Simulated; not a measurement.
# SrAl: what a guessed cell relaxes into

Where does this trial cell of SrAl go when cell and atoms are let free?

Method: DFT PBE, scalar-relativistic, plane waves, PAW.

**1. The system as given**

It takes space group P6mm (No. 183, hexagonal). Conventional cell: a = 3.393 Å, b = 3.393 Å, c = 6.855 Å, α = 90.00°, β = 90.00°, γ = 120.00°. Sr (site symmetry 6mm) has 1 Al at 3.04 Å and 6 Sr at 3.39 Å in its first shell of neighbours. Al (site symmetry 6mm) has 1 Sr at 3.04 Å and 6 Al at 3.39 Å in its first shell of neighbours.

Coordinates:

```cif
data_structure
_symmetry_space_group_name_H-M 'P6mm'
_symmetry_Int_Tables_number 183
_cell_length_a 3.3930
_cell_length_b 3.3930
_cell_length_c 6.8555
_cell_angle_alpha 90.000
_cell_angle_beta 90.000
_cell_angle_gamma 120.000
_cell_volume 68.35
loop_
_atom_site_label
_atom_site_type_symbol
_atom_site_symmetry_multiplicity
_atom_site_Wyckoff_symbol
_atom_site_fract_x
_atom_site_fract_y
_atom_site_fract_z
_atom_site_occupancy
Sr1 Sr 1 a 0.00000 0.00000 0.30751 1
Al1 Al 1 a 0.00000 0.00000 0.86372 1
```

The cell is invented: random cell by space group and Wyckoff sites (P6mm, No. 183). Its size is a rough estimate.

**2. The guess as it stands, on a coarse mesh**

The input, input.yaml:

```yaml
crystal:
  lattice:
    - [3.39296438, 0.0, 0.0]
    - [-1.69648219, 2.93839335, 0.0]
    - [0.0, 0.0, 6.85549132]
  atoms:
    - { symbol: Sr, position: [0.0, 0.0, 0.30751475] }
    - { symbol: Al, position: [0.0, 0.0, 0.86372468] }
basis:
  ecutwfc: 420
kpoints:
  mp_grid: { grid: [6, 6, 4] }
hamiltonian:
  xc: pbe
scf:
  occupations: { method: gaussian, width: 0.1 }
  lower_state_search: "off"
output:
  forces: true
  stress: true
  eigenvalues: true
```

Launch:

```console
$ dft run input.yaml --threads 1 --pin off --max-ram 2560MiB --backend cpu --events-out ev --progress --plain --runs-dir out
```

The log of the run, cut to the lines that bear on the results:

```text
[...]
SCF converged after 7 iterations
Free energy (F): -4079.978168 eV
[...]
E sigma→0 (E₀):  -4079.973235 eV
Entropy (-TS):   -0.009867 eV (-4.933 meV/atom)
Fermi energy:    5.600126 eV
[...]
--- Forces (eV/Å), atoms counted from 1 ---
  atom   1  Sr     0.00000000    -0.00000000     0.69680569
  atom   2  Al    -0.00000000    -0.00000000    -0.69675205
[...]
--- Stress (GPa, compression-positive) ---
        3.096863      -0.000000       0.000000
       -0.000000       3.096863       0.000000
        0.000000       0.000000      -0.959363
  P = ⅓ Tr σ = 1.7448 GPa (17.448 kbar)
--- Band table (eV; the first three rows and the last of 21) ---
  k-point 0: bands = ["-30.5384", "-12.5600", "-12.0149", "-12.0149", "-0.9182", "3.4039", "4.2155", "7.8199", "8.7257", "8.7257", "11.5305"]
[...]
```

It took 0.57 s on 1 thread of AMD EPYC 9R45 (Zen 5), shared host; peak memory 0.36 GiB.

Read-out: pressure 1.7 GPa, largest force 0.70 eV/Å, gap on this mesh none (metal). A guess like this is first relaxed loosely on the coarse mesh.

**3. Rough relaxation on the coarse mesh**

Edit input.yaml of step 2 so:

```diff
@@ -21 +21,6 @@
   eigenvalues: true
+relax:
+  adjacent_minimum: "off"
+  f_tol: 0.04
+  max_steps: 70
+  cell: { stress_tol: 0.4 }
```

Launch:

```console
$ dft run input.yaml --threads 1 --pin off --max-ram 2560MiB --backend cpu --events-out ev --progress --plain --runs-dir out
```

The log of the run:

```text
Warning: RAYON_NUM_THREADS=1 ignored (pool sized by the plan → 1); use --threads N
Engine: dft, x86_64-unknown-linux-gnu
Pseudopotentials: kind: paw
Pseudopotential: Sr, paw, valence charge 10, recommended cutoff 420 eV (normal), Sr.paw
Pseudopotential: Al, paw, valence charge 3, recommended cutoff 420 eV (normal), Al.paw
Functional definition: PBE
  parameter kappa = 0.804
  parameter beta = 0.06672455060314922
  exchange = pbe_x(kappa = kappa, mu = beta*pi^2/3)
  correlation = pbe_c(beta = beta)
Crystal: 2 atoms, lattice volume = 68.348 Å³
Basis set: ecut = 420 eV, 1355 PW (Γ), exchange–correlation on 48×48×96 points (8 copies of the dense FFT grid, shifted against one another)
Bands: 11, of which v1, the nominal top of the filled ones, is band 7 counted from 1 (6 counted from 0)
Symmetry: 12 space group operations
Space group: P6mm (ITA 183), of the structure as read, at distance tolerance 4.1e-5 Å
k-points: 21 of 144 (time reversal used)
Non-local potential: Sr, projectors of the file, l = 0: 3, l = 1: 2, l = 2: 2
Non-local potential: Al, projectors of the file, l = 0: 2, l = 1: 2, l = 2: 1
PAW form: soft (Blöchl's): semilocal exchange-correlation on the pseudo side does not see the compensation charge
PAW one-centre angular grid: Sr, 110 points (default); XC on 64 Gauss nodes
PAW one-centre angular grid: Al, 110 points (default); XC on 64 Gauss nodes
Initial density: superposition of atomic densities (neutral atoms: chi_scale 0, normalization atom), corrected by the library's trained network
Initial wavefunctions: pseudopotential atomic-orbital guess
Functional: x = pbe(κ = 0.804, μ = 0.2195149727645171), c = pbe(β = 0.06672455060314922)
SCF iter   1: F=—  HF=-4080.010613 eV  |F-HF|=—  |Δ(HF+E_count)|=         —  Δρ=5.62e-3  dr2=2.05e-1  ethr=1.77e-3  ⟨swp⟩=9.3  Hψ=1955  notcnv=0
preconditioner: auto → none  [metal: Δε(μ)=0.034 eV  Ē_g=4.518 eV  σ=0.100 eV  W_gap=0.19  n_scr=4 (ndim 8)  ℏωp=10.0 eV  f_vac=0.000  D(μ)=2.56/eV (n_scr^D=22)  sad-step TF]
SCF iter   2: F=—  HF=-4079.988584 eV  |F-HF|=—  |Δ(HF+E_count)|=   2.20e-2  Δρ=3.03e-3  dr2=6.07e-2  ethr=1.58e-3  ⟨swp⟩=1.0  Hψ=399  notcnv=0
SCF iter   3: F=—  HF=-4079.980145 eV  |F-HF|=—  |Δ(HF+E_count)|=   8.44e-3  Δρ=1.27e-3  dr2=9.75e-3  ethr=4.67e-4  ⟨swp⟩=2.0  Hψ=331  notcnv=0
SCF iter   4: F=—  HF=-4079.978338 eV  |F-HF|=—  |Δ(HF+E_count)|=   1.81e-3  Δρ=4.42e-4  dr2=6.84e-4  ethr=7.50e-5  ⟨swp⟩=1.9  Hψ=306  notcnv=0
SCF iter   5: F=—  HF=-4079.978188 eV  |F-HF|=—  |Δ(HF+E_count)|=   1.50e-4  Δρ=1.17e-4  dr2=3.88e-5  ethr=5.26e-6  ⟨swp⟩=2.2  Hψ=304  notcnv=0
SCF iter   6: F=—  HF=-4079.978168 eV  |F-HF|=—  |Δ(HF+E_count)|=   2.05e-5  Δρ=3.00e-5  dr2=1.75e-6  ethr=2.98e-7  ⟨swp⟩=1.8  Hψ=263  notcnv=0  defer=1
SCF iter   7: F=-4079.978168 eV  HF=-4079.978168 eV  |F-HF|=1.07e-8  |Δ(HF+E_count)|=   3.18e-8  Δρ=5.91e-6  dr2=2.88e-8  ethr=7.69e-10  ⟨swp⟩=5.7  Hψ=1418  notcnv=0
SCF 1 converged in 7 iterations: F = -4079.978168 eV  dr2 = 2.88e-8
relax step   1: F+E_penalty+E_count = -4079.97816792 eV  Δ(F+E_penalty+E_count) = +0.000e0 eV  max|allowed force component| = 6.968e-1 eV/Å  Δτ_max = 0.0000 Å  P = +1.745 GPa  Ω = 68.348 Å³  (7 SCF iters, dr2 threshold 1.00e-7 eV, accepted)
Crystal: 2 atoms, lattice volume = 68.205 Å³
Basis set: ecut = 420 eV, 1335 PW (Γ), exchange–correlation on 48×48×96 points (8 copies of the dense FFT grid, shifted against one another)
Initial density: handed on by an earlier stage of this run
Initial wavefunctions: those handed on with the density
iter 1 solved again at ethr=2.98e-3 eV; its pass at ethr=3.10e-3 eV (dr2=3.87e-1 eV) is discarded
SCF iter   1: F=—  HF=-4080.277393 eV  |F-HF|=—  |Δ(HF+E_count)|=         —  Δρ=9.42e-3  dr2=3.82e-1  ethr=2.98e-3  ⟨swp⟩=1.0  Hψ=2363  notcnv=0
preconditioner: auto → none  [insulator: Δε(μ)=0.222 eV  Ē_g=4.448 eV  σ=0.100 eV  W_gap=0.56  n_scr=4 (ndim 8)  ℏωp=10.1 eV  f_vac=0.000  D(μ)=2.71/eV (n_scr^D=22)  ε∞_Penn≈6.1]
SCF iter   2: F=—  HF=-4080.280228 eV  |F-HF|=—  |Δ(HF+E_count)|=   2.84e-3  Δρ=9.13e-3  dr2=4.18e-1  ethr=2.94e-3  ⟨swp⟩=3.4  Hψ=526  notcnv=0
SCF iter   3: F=—  HF=-4080.195871 eV  |F-HF|=—  |Δ(HF+E_count)|=   8.44e-2  Δρ=2.56e-3  dr2=3.48e-3  ethr=2.94e-3  ⟨swp⟩=2.3  Hψ=377  notcnv=0
SCF iter   4: F=—  HF=-4080.196618 eV  |F-HF|=—  |Δ(HF+E_count)|=   7.48e-4  Δρ=1.15e-3  dr2=6.61e-3  ethr=2.68e-5  ⟨swp⟩=2.4  Hψ=426  notcnv=0
SCF iter   5: F=—  HF=-4080.195407 eV  |F-HF|=—  |Δ(HF+E_count)|=   1.21e-3  Δρ=3.30e-4  dr2=9.03e-5  ethr=2.68e-5  ⟨swp⟩=1.9  Hψ=284  notcnv=0
SCF iter   6: F=—  HF=-4080.195398 eV  |F-HF|=—  |Δ(HF+E_count)|=   8.98e-6  Δρ=1.06e-4  dr2=4.36e-6  ethr=6.95e-7  ⟨swp⟩=2.5  Hψ=387  notcnv=0
SCF iter   7: F=—  HF=-4080.195400 eV  |F-HF|=—  |Δ(HF+E_count)|=   1.51e-6  Δρ=2.17e-5  dr2=3.80e-7  ethr=3.36e-8  ⟨swp⟩=2.4  Hψ=378  notcnv=0
SCF iter   8: F=-4080.195400 eV  HF=-4080.195400 eV  |F-HF|=5.32e-10  |Δ(HF+E_count)|=   1.60e-7  Δρ=2.77e-6  dr2=3.89e-9  ethr=1.54e-9  ⟨swp⟩=7.0  Hψ=1291  notcnv=0
SCF 2 converged in 8 iterations: F = -4080.195400 eV  dr2 = 3.89e-9
relax step   2: F+E_penalty+E_count = -4080.19539990 eV  Δ(F+E_penalty+E_count) = -2.172e-1 eV  max|allowed force component| = 1.133e-2 eV/Å  Δτ_max = 0.1949 Å  P = +1.121 GPa  Ω = 68.205 Å³  energy of the carried Pulay correction = +1.103e-5 eV  (8 SCF iters, dr2 threshold 2.00e-7 eV, accepted)
Crystal: 2 atoms, lattice volume = 70.103 Å³
iter 1 solved again at ethr=1.08e-4 eV; its pass at ethr=3.10e-3 eV (dr2=1.40e-2 eV) is discarded
SCF iter   1: F=—  HF=-4080.217085 eV  |F-HF|=—  |Δ(HF+E_count)|=         —  Δρ=2.27e-3  dr2=1.33e-2  ethr=1.08e-4  ⟨swp⟩=2.3  Hψ=2061  notcnv=0
preconditioner: auto → Kerker (q_TF=auto, 2.060 Å⁻¹)  [metal: Δε(μ)=0.060 eV  Ē_g=4.368 eV  σ=0.100 eV  W_gap=0.33  n_scr=10 (ndim 8)  ℏωp=9.9 eV  f_vac=0.000  D(μ)=2.49/eV (n_scr^D=22)]
SCF iter   2: F=—  HF=-4080.215253 eV  |F-HF|=—  |Δ(HF+E_count)|=   1.83e-3  Δρ=1.30e-3  dr2=4.22e-3  ethr=1.02e-4  ⟨swp⟩=1.0  Hψ=231  notcnv=0
SCF iter   3: F=—  HF=-4080.214359 eV  |F-HF|=—  |Δ(HF+E_count)|=   8.94e-4  Δρ=1.54e-4  dr2=3.40e-5  ethr=3.25e-5  ⟨swp⟩=1.0  Hψ=232  notcnv=0
SCF iter   4: F=—  HF=-4080.214336 eV  |F-HF|=—  |Δ(HF+E_count)|=   2.32e-5  Δρ=4.70e-5  dr2=2.67e-6  ethr=2.62e-7  ⟨swp⟩=2.6  Hψ=378  notcnv=0
SCF iter   5: F=-4080.214336 eV  HF=-4080.214336 eV  |F-HF|=3.43e-8  |Δ(HF+E_count)|=   7.05e-8  Δρ=1.19e-5  dr2=1.02e-7  ethr=1.54e-9  ⟨swp⟩=5.8  Hψ=1439  notcnv=0
SCF 3 converged in 5 iterations: F = -4080.214336 eV  dr2 = 1.02e-7
relax step   3: F+E_penalty+E_count = -4080.21433630 eV  Δ(F+E_penalty+E_count) = -1.894e-2 eV  max|allowed force component| = 7.519e-2 eV/Å  Δτ_max = 0.0099 Å  P = +0.959 GPa  Ω = 70.103 Å³  energy of the carried Pulay correction = -1.328e-4 eV  (5 SCF iters, dr2 threshold 2.00e-7 eV, accepted)
Crystal: 2 atoms, lattice volume = 74.754 Å³
Basis set: ecut = 420 eV, 1461 PW (Γ), exchange–correlation on 48×48×96 points (8 copies of the dense FFT grid, shifted against one another)
iter 1 solved again at ethr=1.63e-4 eV; its pass at ethr=3.10e-3 eV (dr2=2.12e-2 eV) is discarded
SCF iter   1: F=—  HF=-4080.230439 eV  |F-HF|=—  |Δ(HF+E_count)|=         —  Δρ=2.08e-3  dr2=2.03e-2  ethr=1.63e-4  ⟨swp⟩=1.1  Hψ=2022  notcnv=0
preconditioner: auto → none  [insulator: Δε(μ)=0.117 eV  Ē_g=4.257 eV  σ=0.100 eV  W_gap=0.57  n_scr=10 (ndim 8)  ℏωp=9.6 eV  f_vac=0.000  D(μ)=2.29/eV (n_scr^D=22)  ε∞_Penn≈6.1]
SCF iter   2: F=—  HF=-4080.230721 eV  |F-HF|=—  |Δ(HF+E_count)|=   2.81e-4  Δρ=2.04e-3  dr2=2.25e-2  ethr=1.56e-4  ⟨swp⟩=2.1  Hψ=382  notcnv=0
SCF iter   3: F=—  HF=-4080.226166 eV  |F-HF|=—  |Δ(HF+E_count)|=   4.55e-3  Δρ=5.57e-4  dr2=1.91e-4  ethr=1.56e-4  ⟨swp⟩=1.9  Hψ=264  notcnv=0
SCF iter   4: F=—  HF=-4080.226134 eV  |F-HF|=—  |Δ(HF+E_count)|=   3.23e-5  Δρ=1.54e-4  dr2=9.24e-5  ethr=1.47e-6  ⟨swp⟩=2.4  Hψ=418  notcnv=0
SCF iter   5: F=—  HF=-4080.226119 eV  |F-HF|=—  |Δ(HF+E_count)|=   1.51e-5  Δρ=6.71e-5  dr2=5.57e-6  ethr=7.10e-7  ⟨swp⟩=2.2  Hψ=275  notcnv=0
SCF iter   6: F=—  HF=-4080.226119 eV  |F-HF|=—  |Δ(HF+E_count)|=   4.28e-8  Δρ=2.03e-5  dr2=5.13e-7  ethr=4.29e-8  ⟨swp⟩=2.6  Hψ=348  notcnv=0
SCF iter   7: F=-4080.226119 eV  HF=-4080.226119 eV  |F-HF|=1.22e-9  |Δ(HF+E_count)|=   8.79e-8  Δρ=4.97e-6  dr2=2.18e-8  ethr=1.54e-9  ⟨swp⟩=6.9  Hψ=1275  notcnv=0
SCF 4 converged in 7 iterations: F = -4080.226119 eV  dr2 = 2.18e-8
relax step   4: F+E_penalty+E_count = -4080.22611907 eV  Δ(F+E_penalty+E_count) = -1.178e-2 eV  max|allowed force component| = 8.830e-2 eV/Å  Δτ_max = 0.0291 Å  P = -0.027 GPa  Ω = 74.754 Å³  energy of the carried Pulay correction = -4.691e-4 eV  (7 SCF iters, dr2 threshold 2.00e-7 eV, accepted)
Crystal: 2 atoms, lattice volume = 74.562 Å³
iter 1 solved again at ethr=1.72e-5 eV; its pass at ethr=3.10e-3 eV (dr2=2.23e-3 eV) is discarded
SCF iter   1: F=—  HF=-4080.228115 eV  |F-HF|=—  |Δ(HF+E_count)|=         —  Δρ=6.86e-4  dr2=2.40e-3  ethr=1.72e-5  ⟨swp⟩=2.4  Hψ=1922  notcnv=0
preconditioner: auto → none  [insulator: Δε(μ)=0.156 eV  Ē_g=4.225 eV  σ=0.100 eV  W_gap=0.66  n_scr=10 (ndim 8)  ℏωp=9.6 eV  f_vac=0.000  D(μ)=2.04/eV (n_scr^D=22)  ε∞_Penn≈6.2]
SCF iter   2: F=—  HF=-4080.228083 eV  |F-HF|=—  |Δ(HF+E_count)|=   3.19e-5  Δρ=6.49e-4  dr2=2.25e-3  ethr=1.72e-5  ⟨swp⟩=2.1  Hψ=326  notcnv=0
SCF iter   3: F=—  HF=-4080.227608 eV  |F-HF|=—  |Δ(HF+E_count)|=   4.76e-4  Δρ=1.68e-4  dr2=1.15e-5  ethr=1.72e-5  ⟨swp⟩=2.0  Hψ=270  notcnv=0
SCF iter   4: F=—  HF=-4080.227589 eV  |F-HF|=—  |Δ(HF+E_count)|=   1.84e-5  Δρ=3.41e-5  dr2=1.39e-6  ethr=8.87e-8  ⟨swp⟩=2.6  Hψ=355  notcnv=0
SCF iter   5: F=—  HF=-4080.227589 eV  |F-HF|=—  |Δ(HF+E_count)|=   1.76e-7  Δρ=1.53e-5  dr2=8.92e-7  ethr=1.54e-9  ⟨swp⟩=7.3  Hψ=1387  notcnv=0
SCF iter   6: F=-4080.227589 eV  HF=-4080.227589 eV  |F-HF|=4.28e-8  |Δ(HF+E_count)|=   1.42e-7  Δρ=9.47e-6  dr2=6.47e-8  ethr=1.54e-9  ⟨swp⟩=3.7  Hψ=883  notcnv=0
SCF 5 converged in 6 iterations: F = -4080.227589 eV  dr2 = 6.47e-8
relax step   5: F+E_penalty+E_count = -4080.22758889 eV  Δ(F+E_penalty+E_count) = -1.470e-3 eV  max|allowed force component| = 1.317e-3 eV/Å  Δτ_max = 0.0167 Å  P = +0.002 GPa  Ω = 74.562 Å³  energy of the carried Pulay correction = -4.557e-4 eV  (6 SCF iters, dr2 threshold 2.00e-7 eV, accepted)
Basis set: ecut = 420 eV, 1461 PW (Γ), exchange–correlation on 50×50×90 points (8 copies of the dense FFT grid, shifted against one another)
Initial wavefunctions: pseudopotential atomic-orbital guess (no wavefunctions were taken with the density)
iter 1 solved again at ethr=1.43e-7 eV; its pass at ethr=3.10e-3 eV (dr2=1.85e-5 eV) is discarded
SCF iter   1: F=—  HF=-4080.228705 eV  |F-HF|=—  |Δ(HF+E_count)|=         —  Δρ=6.96e-5  dr2=6.51e-7  ethr=1.43e-7  ⟨swp⟩=4.0  Hψ=2789  notcnv=0
preconditioner: auto → none  [insulator: Δε(μ)=0.154 eV  Ē_g=4.226 eV  σ=0.100 eV  W_gap=0.66  n_scr=10 (ndim 8)  ℏωp=9.6 eV  f_vac=0.000  D(μ)=2.04/eV (n_scr^D=22)  ε∞_Penn≈6.2]
SCF iter   2: F=—  HF=-4080.228696 eV  |F-HF|=—  |Δ(HF+E_count)|=   8.41e-6  Δρ=3.55e-5  dr2=3.89e-7  ethr=5.00e-9  ⟨swp⟩=2.5  Hψ=365  notcnv=0
SCF iter   3: F=—  HF=-4080.228698 eV  |F-HF|=—  |Δ(HF+E_count)|=   1.25e-6  Δρ=2.02e-5  dr2=2.43e-7  ethr=2.99e-9  ⟨swp⟩=2.0  Hψ=282  notcnv=0
SCF iter   4: F=—  HF=-4080.228698 eV  |F-HF|=—  |Δ(HF+E_count)|=   5.37e-7  Δρ=3.71e-6  dr2=3.11e-9  ethr=1.87e-9  ⟨swp⟩=2.0  Hψ=284  notcnv=0
SCF iter   5: F=—  HF=-4080.228698 eV  |F-HF|=—  |Δ(HF+E_count)|=   2.13e-8  Δρ=1.01e-6  dr2=3.10e-9  ethr=9.85e-12  ⟨swp⟩=6.2  Hψ=1103  notcnv=0
SCF iter   6: F=-4080.228698 eV  HF=-4080.228698 eV  |F-HF|=1.61e-10  |Δ(HF+E_count)|=  7.23e-11  Δρ=4.16e-7  dr2=5.38e-11  ethr=9.85e-12  ⟨swp⟩=3.7  Hψ=858  notcnv=0
SCF 6 converged in 6 iterations: F = -4080.228698 eV  dr2 = 5.38e-11
relax step   6: F+E_penalty+E_count = -4080.22869829 eV  Δ(F+E_penalty+E_count) = -1.109e-3 eV  max|allowed force component| = 1.410e-3 eV/Å  Δτ_max = 0.0000 Å  P = +0.017 GPa  Ω = 74.562 Å³  stress off target by 3.20e-2 GPa  SCF on the basis re-selected at this cell (its energy is not comparable with the rows above)  (6 SCF iters)
basis re-selected at this cell: Δ(F+E_penalty+E_count) = -1.109e-3 eV, ΔP = +0.015 GPa vs the last step (what re-selecting the basis moved, of the pressure what is left beyond the Pulay correction that the steps carried, after the strain that the cell walked since its last selection, with what the two solves' SCF thresholds leave and, on support functions, any second-order correction that the steps lacked; it is no measure of the basis error at this ecutwfc). The dense FFT grid was sized anew with the basis: this SCF ran on 25×25×45 points, the steps before it on 24×24×48, so part of this shift can come from that change (see relax.cell in the input reference). This SCF's stress stands 3.20e-2 GPa from its target on what of the cell is left free (relax.cell.stress_tol is 4.00e-1 GPa) and its largest allowed force component is 1.41e-3 eV/Å (relax.f_tol is 4.00e-2 eV/Å): within both
SCF converged after 6 iterations
Free energy (F): -4080.228698 eV
Harris-Foulkes:  -4080.228698 eV  (|F-HF|=1.61e-10)
Internal energy: -4080.218482 eV  (E = F + TS)
E sigma→0 (E₀):  -4080.223590 eV
Entropy (-TS):   -0.010216 eV (-5.108 meV/atom)
Fermi energy:    4.885564 eV
--- Per-component energies (eV) ---
  E_band       = -127.892104
  E_kinetic    = 261.410269
  E_local      = -863.105030  (includes V_loc(G=0)·N_el)
  E_nonlocal   = 213.882725
  E_hartree    = 244.842977
  E_xc         = -209.101863
  E_vxc        = -185.753904  (∫ρ·V_xc dr)
  E_paw        = -3161.729031  (= ΣΔE_a)
  E_vpaw       = -44.012093  (= ΣTr[D̂ρ^β])
  E_aug_tail   = -0.000003  (compensation charges beyond the density's cutoff)
  E_ewald      = -566.418525
  E_smearing   = -0.010216  (= −TS)
  E_closure    = -0.000000  (closes the sum)
  Σ components = -4080.228698   (vs F -4080.228698, Δ=0.00e0)
--- Forces (eV/Å), atoms counted from 1 ---
  atom   1  Sr    -0.00000000     0.00000000     0.00141073
  atom   2  Al     0.00000000    -0.00000000    -0.00141022
  max |Σ_I F_I| component: 5.08e-7 eV/Å
--- Stress (GPa, compression-positive) ---
        0.032042       0.000000       0.000000
        0.000000       0.032042       0.000000
        0.000000       0.000000      -0.012804
  P = ⅓ Tr σ = 0.0171 GPa (0.171 kbar)
--- Band table (eV; the first three rows and the last of 21) ---
  k-point 0: bands = ["-31.2034", "-13.1951", "-12.9257", "-12.9257", "-1.1938", "3.0004", "3.8102", "7.9439", "7.9439", "8.0242", "10.2689"]
  k-point 1: bands = ["-31.2034", "-13.1968", "-12.9257", "-12.9257", "-1.0345", "2.2090", "4.3658", "7.9498", "7.9498", "8.3424", "10.0227"]
  k-point 2: bands = ["-31.2034", "-13.1984", "-12.9257", "-12.9257", "-0.8375", "1.6596", "4.6381", "7.9558", "7.9558", "8.6584", "9.8586"]
  k-point 20: bands = ["-31.1133", "-13.4305", "-13.4305", "-13.0636", "2.6508", "4.3922", "4.3922", "5.4841", "6.0613", "6.0613", "8.2941"]
--- Relaxed structure (5 steps of the walk, 5 accepted, 1 SCFs on fresh bases) ---
  F+E_penalty+E_count = -4080.22869829 eV   max|allowed force component| = 1.410e-3 eV/Å   (the final SCF, on the basis selected at the relaxed cell)
  cell:  # Å, volume = 74.5625 Å³
    - [3.6184205427137126, -8.343554036790297e-18, -7.68301150024057e-18]
    - [-1.8092102713568563, 3.133644111565551, 3.841505750120285e-18]
    - [-1.55235401045988e-17, 1.7290000964981176e-33, 6.575844082277832]
  atoms:
    - { symbol: Sr, position: [3.147860832254412e-18, 1.0814700522462379e-33, 0.3355804581636513] }
    - { symbol: Al, position: [-3.147860832254412e-18, -1.0814700522462377e-33, 0.8356589718363487] }
```

Wall time 3.7 s (1 thread of AMD EPYC 9R45 (Zen 5), shared host); peak memory 0.39 GiB.

Step by step:

```
step  energy from step 1 (eV/cell)  largest force component (eV/Å)  pressure (GPa)  volume (Å³)
   1                        0.0000                          0.6968            1.74        68.35
   2                       -0.2172                          0.0113            1.12        68.20
   3                       -0.2362                          0.0752            0.96        70.10
   4                       -0.2480                          0.0883           -0.03        74.75
   5                       -0.2494                          0.0013            0.00        74.56
   6                       -0.2505                          0.0014            0.02        74.56
```

Step 1 is the start. Step 6 repeats the geometry before it on a plane-wave basis chosen anew for that cell, so its energy need not be comparable with the rows above.

|  | before | after | change |
| --- | --- | --- | --- |
| a (Å) | 3.393 | 3.618 | +6.6 % |
| b (Å) | 3.393 | 3.618 | +6.6 % |
| c (Å) | 6.855 | 6.576 | -4.1 % |
| volume (Å³/atom) | 34.17 | 37.28 | +9.1 % |
| shortest distance (Å) | 3.042 | 3.287 | +8.1 % |
| space group (0.01 Å) | P6mm | P6/mmm | changed |

Forces and stress were held to the start's 12 operations: a distortion of lower symmetry was not tested.

(Continued in part 2 of 2.)
